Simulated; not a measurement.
# NaSnS3: one candidate structure, part 3 of 3

Where does NaSnS3 go from the start given, hexagonal perovskite (2H) type (P6_3/mmc, No. 194)?

DFT PBE, scalar-relativistic, plane waves, PAW.

## (4) Full relaxation

input.yaml reads:

```yaml
crystal:
  lattice:
    - [6.6102731556, 0.0, 0.0]
    - [-3.3051365778, 5.7246644787, 0.0]
    - [0.0, 0.0, 6.6748210301]
  atoms:
    - { symbol: Na, position: [0.3333333333, 0.6666666667, 0.75] }
    - { symbol: Na, position: [0.6666666667, 0.3333333333, 0.25] }
    - { symbol: Sn, position: [0.0, 0.0, 0.5] }
    - { symbol: Sn, position: [0.0, 0.0, 0.0] }
    - { symbol: S, position: [0.1706919392, 0.3413838784, 0.25] }
    - { symbol: S, position: [0.8293080608, 0.1706919392, 0.75] }
    - { symbol: S, position: [0.8293080608, 0.6586161216, 0.75] }
    - { symbol: S, position: [0.1706919392, 0.8293080608, 0.25] }
    - { symbol: S, position: [0.6586161216, 0.8293080608, 0.25] }
    - { symbol: S, position: [0.3413838784, 0.1706919392, 0.75] }
basis:
  ecutwfc: 420
kpoints:
  mp_grid: { grid: [6, 6, 6] }
hamiltonian:
  xc: pbe
scf:
  occupations: { method: gaussian, width: 0.1 }
output:
  forces: true
  stress: true
  eigenvalues: true
relax:
  adjacent_minimum: "off"
  f_tol: 0.01
  max_steps: 80
  cell: { stress_tol: 0.05 }
```

On the command line:

```console
$ dft run input.yaml --threads 1 --pin off --max-ram 2560MiB --backend cpu --events-out ev --progress --plain --runs-dir out
```

What it wrote:

```text
Warning: RAYON_NUM_THREADS=1 ignored (pool sized by the plan → 1); use --threads N
Engine: dft, aarch64-unknown-linux-gnu
Pseudopotentials: kind: paw
Pseudopotential: Na, paw, valence charge 9, recommended cutoff 420 eV (normal), Na.paw
Pseudopotential: Sn, paw, valence charge 14, recommended cutoff 420 eV (normal), Sn.paw
Pseudopotential: S, paw, valence charge 6, recommended cutoff 420 eV (normal), S.paw
Functional definition: PBE
  parameter kappa = 0.804
  parameter beta = 0.06672455060314922
  exchange = pbe_x(kappa = kappa, mu = beta*pi^2/3)
  correlation = pbe_c(beta = beta)
Crystal: 10 atoms, lattice volume = 252.586 Å³
Basis set: ecut = 420 eV, 4919 PW (Γ), exchange–correlation on 90×90×90 points (8 copies of the dense FFT grid, shifted against one another)
Bands: 51, of which v1, the nominal top of the filled ones, is band 41 counted from 1 (40 counted from 0)
Symmetry: 24 space group operations
Space group: P63/mmc (ITA 194), of the structure as read, at distance tolerance 6.3e-5 Å
k-points: 28 of 216
Non-local potential: Na, projectors of the file, l = 0: 3, l = 1: 2, l = 2: 1
Non-local potential: Sn, projectors of the file, l = 0: 2, l = 1: 2, l = 2: 2, l = 3: 2
Non-local potential: S, projectors of the file, l = 0: 2, l = 1: 2, l = 2: 2
PAW form: soft (Blöchl's): semilocal exchange-correlation on the pseudo side does not see the compensation charge
PAW one-centre angular grid: Na, 110 points (default); XC on 64 Gauss nodes
PAW one-centre angular grid: Sn, 590 points (default); XC on 64 Gauss nodes
PAW one-centre angular grid: S, 110 points (default); XC on 64 Gauss nodes
Initial density: superposition of atomic densities (neutral atoms: chi_scale 0, normalization atom), corrected by the library's trained network
Initial wavefunctions: pseudopotential atomic-orbital guess
Functional: x = pbe(κ = 0.804, μ = 0.2195149727645171), c = pbe(β = 0.06672455060314922)
SCF iter   1: F=—  HF=-20436.793852 eV  |F-HF|=—  |Δ(HF+E_count)|=         —  Δρ=1.98e-3  dr2=2.75e-2  ethr=1.77e-3  ⟨swp⟩=6.7  Hψ=5984  notcnv=0  defer=19
preconditioner: auto → LDOS  [metal: Δε(μ)=0.014 eV  Ē_g=8.893 eV  σ=0.100 eV  W_gap=0.08  n_scr=58 (ndim 8)  ℏωp=15.8 eV  f_vac=0.083  D(μ)=9.90/eV (n_scr^D=70)  β→1.0]
SCF iter   2: F=—  HF=-20436.787960 eV  |F-HF|=—  |Δ(HF+E_count)|=   5.89e-3  Δρ=1.34e-3  dr2=8.47e-3  ethr=3.35e-5  ⟨swp⟩=2.0  Hψ=2507  notcnv=0  defer=44
SCF iter   3: F=—  HF=-20436.786366 eV  |F-HF|=—  |Δ(HF+E_count)|=   1.59e-3  Δρ=2.23e-4  dr2=2.76e-4  ethr=1.03e-5  ⟨swp⟩=2.2  Hψ=1915  notcnv=0  defer=44
SCF iter   4: F=—  HF=-20436.786355 eV  |F-HF|=—  |Δ(HF+E_count)|=   1.11e-5  Δρ=8.20e-5  dr2=1.61e-5  ethr=3.37e-7  ⟨swp⟩=2.0  Hψ=1933  notcnv=0  defer=44
SCF iter   5: F=—  HF=-20436.786317 eV  |F-HF|=—  |Δ(HF+E_count)|=   3.74e-5  Δρ=1.63e-5  dr2=5.69e-7  ethr=1.96e-8  ⟨swp⟩=2.0  Hψ=2244  notcnv=0  defer=44
SCF iter   6: F=-20436.786318 eV  HF=-20436.786318 eV  |F-HF|=3.13e-8  |Δ(HF+E_count)|=   1.02e-6  Δρ=3.25e-6  dr2=1.78e-8  ethr=1.22e-10  ⟨swp⟩=12.4  Hψ=6998  notcnv=0
SCF 1 converged in 6 iterations: F = -20436.786318 eV  dr2 = 1.78e-8
relax step   1: F+E_penalty+E_count = -20436.78631847 eV  Δ(F+E_penalty+E_count) = +0.000e0 eV  max|allowed force component| = 2.689e-2 eV/Å  Δτ_max = 0.0000 Å  P = +0.212 GPa  Ω = 252.586 Å³  (6 SCF iters, dr2 threshold 1.00e-7 eV, accepted)
Crystal: 10 atoms, lattice volume = 253.646 Å³
Initial density: handed on by an earlier stage of this run
Initial wavefunctions: those handed on with the density
iter 1 solved again at ethr=1.11e-7 eV; its pass at ethr=3.10e-3 eV (dr2=9.11e-5 eV) is discarded
SCF iter   1: F=—  HF=-20436.786807 eV  |F-HF|=—  |Δ(HF+E_count)|=         —  Δρ=1.80e-4  dr2=1.03e-4  ethr=1.11e-7  ⟨swp⟩=3.4  Hψ=6576  notcnv=0
preconditioner: auto → LDOS  [metal: Δε(μ)=0.009 eV  Ē_g=8.867 eV  σ=0.100 eV  W_gap=0.05  n_scr=58 (ndim 8)  ℏωp=15.8 eV  f_vac=0.087  D(μ)=9.92/eV (n_scr^D=70)  β→1.0]
SCF iter   2: F=—  HF=-20436.786806 eV  |F-HF|=—  |Δ(HF+E_count)|=   9.96e-7  Δρ=1.10e-4  dr2=3.29e-5  ethr=1.11e-7  ⟨swp⟩=2.0  Hψ=2576  notcnv=0
SCF iter   3: F=—  HF=-20436.786796 eV  |F-HF|=—  |Δ(HF+E_count)|=   9.38e-6  Δρ=2.21e-5  dr2=2.14e-6  ethr=4.02e-8  ⟨swp⟩=2.0  Hψ=2576  notcnv=0
SCF iter   4: F=-20436.786796 eV  HF=-20436.786796 eV  |F-HF|=1.79e-8  |Δ(HF+E_count)|=   3.80e-7  Δρ=5.85e-6  dr2=1.03e-7  ethr=1.89e-10  ⟨swp⟩=7.0  Hψ=7275  notcnv=0
SCF 2 converged in 4 iterations: F = -20436.786796 eV  dr2 = 1.03e-7
relax step   2: F+E_penalty+E_count = -20436.78679600 eV  Δ(F+E_penalty+E_count) = -4.775e-4 eV  max|allowed force component| = 1.508e-2 eV/Å  Δτ_max = 0.0010 Å  P = -0.027 GPa  Ω = 253.646 Å³  energy of the carried Pulay correction = -1.772e-4 eV  (4 SCF iters, dr2 threshold 1.55e-7 eV, accepted)
Crystal: 10 atoms, lattice volume = 253.937 Å³
Basis set: ecut = 420 eV, 4967 PW (Γ), exchange–correlation on 90×90×90 points (8 copies of the dense FFT grid, shifted against one another)
iter 1 solved again at ethr=3.17e-8 eV; its pass at ethr=3.10e-3 eV (dr2=2.60e-5 eV) is discarded
SCF iter   1: F=—  HF=-20436.786836 eV  |F-HF|=—  |Δ(HF+E_count)|=         —  Δρ=1.10e-4  dr2=2.91e-5  ethr=3.17e-8  ⟨swp⟩=2.7  Hψ=6144  notcnv=0
preconditioner: auto → LDOS  [metal: Δε(μ)=0.010 eV  Ē_g=8.869 eV  σ=0.100 eV  W_gap=0.06  n_scr=58 (ndim 8)  ℏωp=15.8 eV  f_vac=0.087  D(μ)=9.94/eV (n_scr^D=70)  β→1.0]
SCF iter   2: F=—  HF=-20436.786856 eV  |F-HF|=—  |Δ(HF+E_count)|=   2.03e-5  Δρ=5.02e-5  dr2=4.94e-6  ethr=3.17e-8  ⟨swp⟩=2.0  Hψ=2520  notcnv=0
SCF iter   3: F=—  HF=-20436.786778 eV  |F-HF|=—  |Δ(HF+E_count)|=   7.76e-5  Δρ=1.02e-5  dr2=3.47e-7  ethr=6.03e-9  ⟨swp⟩=2.0  Hψ=2576  notcnv=0
SCF iter   4: F=—  HF=-20436.786778 eV  |F-HF|=—  |Δ(HF+E_count)|=   6.31e-8  Δρ=2.42e-6  dr2=1.98e-8  ethr=4.23e-10  ⟨swp⟩=2.0  Hψ=2522  notcnv=0
SCF iter   5: F=-20436.786778 eV  HF=-20436.786778 eV  |F-HF|=3.64e-10  |Δ(HF+E_count)|=   4.02e-9  Δρ=7.26e-7  dr2=1.15e-9  ethr=1.73e-11  ⟨swp⟩=7.1  Hψ=5337  notcnv=0
SCF 3 converged in 5 iterations: F = -20436.786778 eV  dr2 = 1.15e-9
relax step   3: F+E_penalty+E_count = -20436.78677841 eV  Δ(F+E_penalty+E_count) = +1.759e-5 eV  max|allowed force component| = 7.772e-3 eV/Å  Δτ_max = 0.0028 Å  P = -0.003 GPa  Ω = 253.937 Å³  energy of the carried Pulay correction = -2.258e-4 eV  (5 SCF iters, dr2 threshold 1.42e-8 eV, accepted)
Initial wavefunctions: pseudopotential atomic-orbital guess (no wavefunctions were taken with the density)
iter 1 solved again at ethr=5.11e-7 eV; its pass at ethr=3.10e-3 eV (dr2=4.19e-4 eV) is discarded
SCF iter   1: F=—  HF=-20436.786348 eV  |F-HF|=—  |Δ(HF+E_count)|=         —  Δρ=8.14e-5  dr2=3.73e-7  ethr=5.11e-7  ⟨swp⟩=3.0  Hψ=9406  notcnv=0
eigensolver tolerance schedule: the retry pair's looser diagonalisation over-reported the residual by 1121.35 of it (diagonalisation noise at 0.23 of the residual, at the tolerance the schedule requests for it); recorded, not acted on — ethr = c·dr2/N_el stays at c = 1.0e-1
preconditioner: auto → LDOS  [metal: Δε(μ)=0.010 eV  Ē_g=8.868 eV  σ=0.100 eV  W_gap=0.05  n_scr=58 (ndim 8)  ℏωp=15.8 eV  f_vac=0.087  D(μ)=9.94/eV (n_scr^D=70)  β→1.0]
SCF iter   2: F=—  HF=-20436.787005 eV  |F-HF|=—  |Δ(HF+E_count)|=   6.57e-4  Δρ=3.08e-6  dr2=2.33e-8  ethr=4.55e-10  ⟨swp⟩=3.0  Hψ=2950  notcnv=0
SCF iter   3: F=—  HF=-20436.787005 eV  |F-HF|=—  |Δ(HF+E_count)|=   1.33e-9  Δρ=1.24e-6  dr2=2.90e-9  ethr=2.85e-11  ⟨swp⟩=2.0  Hψ=2520  notcnv=0
SCF iter   4: F=—  HF=-20436.787005 eV  |F-HF|=—  |Δ(HF+E_count)|=   4.36e-9  Δρ=3.36e-7  dr2=3.10e-10  ethr=3.53e-12  ⟨swp⟩=2.0  Hψ=2574  notcnv=0
SCF iter   5: F=-20436.787005 eV  HF=-20436.787005 eV  |F-HF|=1.82e-11  |Δ(HF+E_count)|=  1.24e-10  Δρ=1.33e-7  dr2=3.80e-11  ethr=1.00e-12  ⟨swp⟩=8.4  Hψ=5624  notcnv=0
SCF 4 converged in 5 iterations: F = -20436.787005 eV  dr2 = 3.80e-11
relax step   4: F+E_penalty+E_count = -20436.78700471 eV  Δ(F+E_penalty+E_count) = -2.263e-4 eV  max|allowed force component| = 7.698e-3 eV/Å  Δτ_max = 0.0000 Å  P = -0.004 GPa  Ω = 253.937 Å³  stress off target by 3.05e-2 GPa  SCF on the basis re-selected at this cell (its energy is not comparable with the rows above)  (5 SCF iters)
basis re-selected at this cell: Δ(F+E_penalty+E_count) = -2.263e-4 eV, ΔP = -0.000 GPa vs the last step (what re-selecting the basis moved, of the pressure what is left beyond the Pulay correction that the steps carried, after the strain that the cell walked since its last selection, with what the two solves' SCF thresholds leave and, on support functions, any second-order correction that the steps lacked; it is no measure of the basis error at this ecutwfc). This SCF's stress stands 3.05e-2 GPa from its target on what of the cell is left free (relax.cell.stress_tol is 5.00e-2 GPa) and its largest allowed force component is 7.70e-3 eV/Å (relax.f_tol is 1.00e-2 eV/Å): within both
SCF converged after 5 iterations
Free energy (F): -20436.787005 eV
Harris-Foulkes:  -20436.787005 eV  (|F-HF|=1.82e-11)
Internal energy: -20436.737300 eV  (E = F + TS)
E sigma→0 (E₀):  -20436.762153 eV
Entropy (-TS):   -0.049704 eV (-4.970 meV/atom)
Fermi energy:    4.483659 eV
--- Per-component energies (eV) ---
  E_band       = -778.623906
  E_kinetic    = 1250.433099
  E_local      = -6436.339400  (includes V_loc(G=0)·N_el)
  E_nonlocal   = 341.117570
  E_hartree    = 2857.084550
  E_xc         = -1418.915758
  E_vxc        = -808.794677  (∫ρ·V_xc dr)
  E_paw        = -12412.900318  (= ΣΔE_a)
  E_vpaw       = -839.209321  (= ΣTr[D̂ρ^β])
  E_aug_tail   = -0.000047  (compensation charges beyond the density's cutoff)
  E_ewald      = -4617.216996
  E_smearing   = -0.049704  (= −TS)
  E_closure    = 0.000000  (closes the sum)
  Σ components = -20436.787005   (vs F -20436.787005, Δ=0.00e0)
--- Forces (eV/Å), atoms counted from 1 ---
  atom   1  Na     0.00000000     0.00000000     0.00000000
  atom   2  Na     0.00000000    -0.00000000     0.00000000
  atom   3  Sn     0.00000000    -0.00000000     0.00000000
  atom   4  Sn     0.00000000     0.00000000    -0.00000000
  atom   5  S      0.00000000     0.00769761     0.00000000
  atom   6  S     -0.00666632     0.00384880     0.00000000
  atom   7  S      0.00000000    -0.00769761    -0.00000000
  atom   8  S      0.00666632    -0.00384880    -0.00000000
  atom   9  S     -0.00666632    -0.00384880    -0.00000000
  atom  10  S      0.00666632     0.00384880     0.00000000
  max |Σ_I F_I| component: 7.81e-18 eV/Å
--- Stress (GPa, compression-positive) ---
        0.009678       0.000000       0.000000
       -0.000000       0.009678      -0.000000
        0.000000      -0.000000      -0.030543
  P = ⅓ Tr σ = -0.0037 GPa (-0.037 kbar)
--- Band table (eV; the first three rows and the last of 28) ---
  k-point 0: bands = ["-47.4058", "-47.4058", "-19.3401", "-19.3396", "-19.2983", "-19.2983", "-19.2980", "-19.2980", "-16.8473", "-16.8473", "-16.8286", "-16.7552", "-16.7552", "-16.7257", "-16.7257", "-16.7015", "-16.7015", "-16.6463", "-8.9908", "-7.8441", "-7.0537", "-7.0537", "-6.4361", "-6.4361", "-2.8106", "-2.2484", "-0.5813", "1.1434", "1.1434", "1.5119", "1.5119", "1.7585", "1.7585", "2.6765", "3.4945", "3.4945", "4.3797", "4.3797", "4.4053", "4.8390", "4.8390", "4.9114", "5.0601", "5.9271", "7.6979", "7.7211", "9.2789", "9.5947", "9.5947", "9.6353", "10.4169"]
  k-point 1: bands = ["-47.4058", "-47.4058", "-19.3401", "-19.3397", "-19.2983", "-19.2983", "-19.2980", "-19.2980", "-16.8407", "-16.8407", "-16.8165", "-16.7604", "-16.7604", "-16.7246", "-16.7246", "-16.7043", "-16.7043", "-16.6586", "-8.9324", "-7.9492", "-7.0152", "-7.0152", "-6.4808", "-6.4808", "-2.6927", "-2.2437", "-0.4829", "1.0496", "1.0496", "1.4221", "1.4221", "2.0192", "2.0192", "2.2743", "3.5116", "3.5116", "4.3903", "4.3903", "4.4359", "4.7982", "4.7982", "4.8735", "5.0878", "6.0664", "7.6125", "7.9253", "9.2546", "9.2546", "9.4384", "9.5652", "10.1601"]
  k-point 2: bands = ["-47.4058", "-47.4058", "-19.3400", "-19.3398", "-19.2982", "-19.2982", "-19.2981", "-19.2981", "-16.8229", "-16.8229", "-16.7832", "-16.7759", "-16.7759", "-16.7215", "-16.7215", "-16.7103", "-16.7103", "-16.6920", "-8.7635", "-8.2064", "-6.9083", "-6.9083", "-6.6003", "-6.6003", "-2.4578", "-2.2444", "-0.1316", "0.9868", "0.9868", "1.2286", "1.2286", "1.4190", "2.5376", "2.5376", "3.4263", "3.4263", "4.4383", "4.4383", "4.5214", "4.6896", "4.6896", "4.7735", "5.2171", "5.9036", "7.9768", "8.4944", "8.9666", "8.9666", "9.3360", "9.5650", "9.6119"]
  k-point 27: bands = ["-47.4058", "-47.4058", "-19.3399", "-19.3399", "-19.2982", "-19.2982", "-19.2982", "-19.2982", "-16.7991", "-16.7991", "-16.7989", "-16.7989", "-16.7377", "-16.7377", "-16.7166", "-16.7166", "-16.7165", "-16.7165", "-8.2357", "-8.2357", "-7.2588", "-7.2588", "-6.7805", "-6.7805", "-1.6263", "-1.6263", "0.9840", "0.9840", "1.1391", "1.1391", "1.2624", "1.2624", "2.6761", "2.6761", "2.8391", "2.8391", "3.5017", "3.5017", "3.7503", "3.7503", "3.7659", "3.7659", "6.8425", "6.8425", "8.7815", "8.7815", "9.0603", "9.0603", "10.3692", "10.3692", "11.1070"]
--- Relaxed structure (3 steps of the walk, 3 accepted, 1 SCFs on fresh bases) ---
  F+E_penalty+E_count = -20436.78700471 eV   max|allowed force component| = 7.698e-3 eV/Å   (the final SCF, on the basis selected at the relaxed cell)
  cell:  # Å, volume = 253.9369 Å³
    - [6.620624310288267, 0.0, 0.0]
    - [-3.3103121551441337, 5.733628841622466, 9.5929060199459e-34]
    - [0.0, 1.118509758605564e-33, 6.689555316539952]
  atoms:
    - { symbol: Na, position: [0.3333333333333333, 0.6666666666666667, 0.7500000000000001] }
    - { symbol: Na, position: [0.6666666666666667, 0.33333333333333337, 0.25] }
    - { symbol: Sn, position: [-5.647747524867043e-21, -4.734784791838759e-21, 0.5] }
    - { symbol: Sn, position: [-5.647747524867035e-21, -4.734784791838764e-21, 0.0] }
    - { symbol: S, position: [0.17053045800509908, 0.34106091601019817, 0.25] }
    - { symbol: S, position: [0.8294695419949007, 0.17053045800509908, 0.7500000000000001] }
    - { symbol: S, position: [0.829469541994901, 0.6589390839898019, 0.7500000000000001] }
    - { symbol: S, position: [0.17053045800509903, 0.8294695419949007, 0.25] }
    - { symbol: S, position: [0.6589390839898018, 0.8294695419949007, 0.25] }
    - { symbol: S, position: [0.34106091601019817, 0.17053045800509908, 0.7500000000000001] }
```

It took 1.7 min on 1 thread of Arm Neoverse V1, shared host; peak memory 0.62 GiB.

Step by step:

| step | E - E(step 1) (eV/cell) | largest force component (eV/Å) | pressure (GPa) | volume (Å³) |
| --- | --- | --- | --- | --- |
| 1 | 0.0000 | 0.0269 | 0.21 | 252.59 |
| 2 | -0.0005 | 0.0151 | -0.03 | 253.65 |
| 3 | -0.0005 | 0.0078 | 0.00 | 253.94 |
| 4 | -0.0007 | 0.0077 | 0.00 | 253.94 |

Step 1 is the start. Step 4 repeats the geometry before it on a plane-wave basis chosen anew for that cell, so its energy need not be comparable with the rows above.

|  | before | after | change |
| --- | --- | --- | --- |
| a (Å) | 6.610 | 6.621 | +0.2 % |
| b (Å) | 6.610 | 6.621 | +0.2 % |
| c (Å) | 6.675 | 6.690 | +0.2 % |
| volume (Å³/atom) | 25.26 | 25.39 | +0.5 % |
| shortest distance (Å) | 2.570 | 2.573 | +0.1 % |
| space group (0.01 Å) | P6_3/mmc | P6_3/mmc | same |

The run keeps the 24 symmetry operations of the start, so it could not have lowered the symmetry.

## (5) Variant: scf.algorithm density_mixing, chi_scale 0.1, dr2_threshold 1.0e-09

input.yaml reads:

```yaml
crystal:
  lattice:
    - [6.6206243103, 0.0, 0.0]
    - [-3.3103121551, 5.7336288416, 0.0]
    - [0.0, 0.0, 6.6895553165]
  atoms:
    - { symbol: Na, position: [0.3333333333, 0.6666666667, 0.75] }
    - { symbol: Na, position: [0.6666666667, 0.3333333333, 0.25] }
    - { symbol: Sn, position: [0.0, 0.0, 0.5] }
    - { symbol: Sn, position: [0.0, 0.0, 0.0] }
    - { symbol: S, position: [0.170530458, 0.341060916, 0.25] }
    - { symbol: S, position: [0.829469542, 0.170530458, 0.75] }
    - { symbol: S, position: [0.829469542, 0.658939084, 0.75] }
    - { symbol: S, position: [0.170530458, 0.829469542, 0.25] }
    - { symbol: S, position: [0.658939084, 0.829469542, 0.25] }
    - { symbol: S, position: [0.341060916, 0.170530458, 0.75] }
basis:
  ecutwfc: 420
kpoints:
  mp_grid: { grid: [6, 6, 6] }
hamiltonian:
  xc: pbe
scf:
  occupations: { method: gaussian, width: 0.1 }
  algorithm: density_mixing
  initial_density: { chi_scale: 0.1 }
  convergence: { dr2_threshold: 1.0e-09 }
output:
  forces: true
  eigenvalues: true
  stress: true
```

On the command line:

```console
$ dft run input.yaml --threads 1 --pin off --max-ram 2560MiB --backend cpu --events-out ev --progress --plain --runs-dir out
```

What it wrote, shortened:

```text
Warning: RAYON_NUM_THREADS=1 ignored (pool sized by the plan → 1); use --threads N
[...]
[... 5 set-up lines as earlier in the session ...]
[...]
Crystal: 10 atoms, lattice volume = 253.937 Å³
[...]
  atom   5  S      0.00000000     0.00769773    -0.00000000
  atom   6  S     -0.00666643     0.00384887    -0.00000000
  atom   7  S     -0.00000000    -0.00769773     0.00000000
  atom   8  S      0.00666643    -0.00384887     0.00000000
[...]
--- Stress (GPa, compression-positive) ---
        0.009680      -0.000000      -0.000000
       -0.000000       0.009680       0.000000
       -0.000000       0.000000      -0.030540
  P = ⅓ Tr σ = -0.0037 GPa (-0.037 kbar)
--- Band table (eV; the first three rows and the last of 28) ---
[...]
```

Wall time 29 s (1 thread of Arm Neoverse V1, shared host); peak memory 0.58 GiB.

```tsv
run	ending	energy change	pressure (GPa)	gap (eV)	force (eV/Å)	cycles	time
step 4	converged	0	0.0	0.00	0.01	-	1.7 min
variant	converged	0.0 meV/atom	0.0	0.00	0.01	12	29 s
```

Same state: the changed solver, start and convergence setting leaves the energy within 0.5 meV/atom.

## (6) Results

This closing draws on all 3 parts. Changes of volume or cell count from the first structure of part 1.

Formation energies count from the elements, computed with the same settings in runs not shown here.

```
                          quantity                                                                       value
                              cell  a = 6.621 Å, b = 6.621 Å, c = 6.690 Å, α = 90.00°, β = 90.00°, γ = 120.00°
                       space group                                                          P6_3/mmc (No. 194)
                            volume                                                               25.39 Å³/atom
                   gap on the mesh                                                                none (metal)
formation energy from the elements                                                              -0.315 eV/atom
```

**Reading.** The space group stayed P6_3/mmc, and from the first guess the volume went from 22.27 to 25.39 Å³/atom. With -0.31 eV/atom it lies under the elements, which doesn't yet make it stable against other compounds of them.
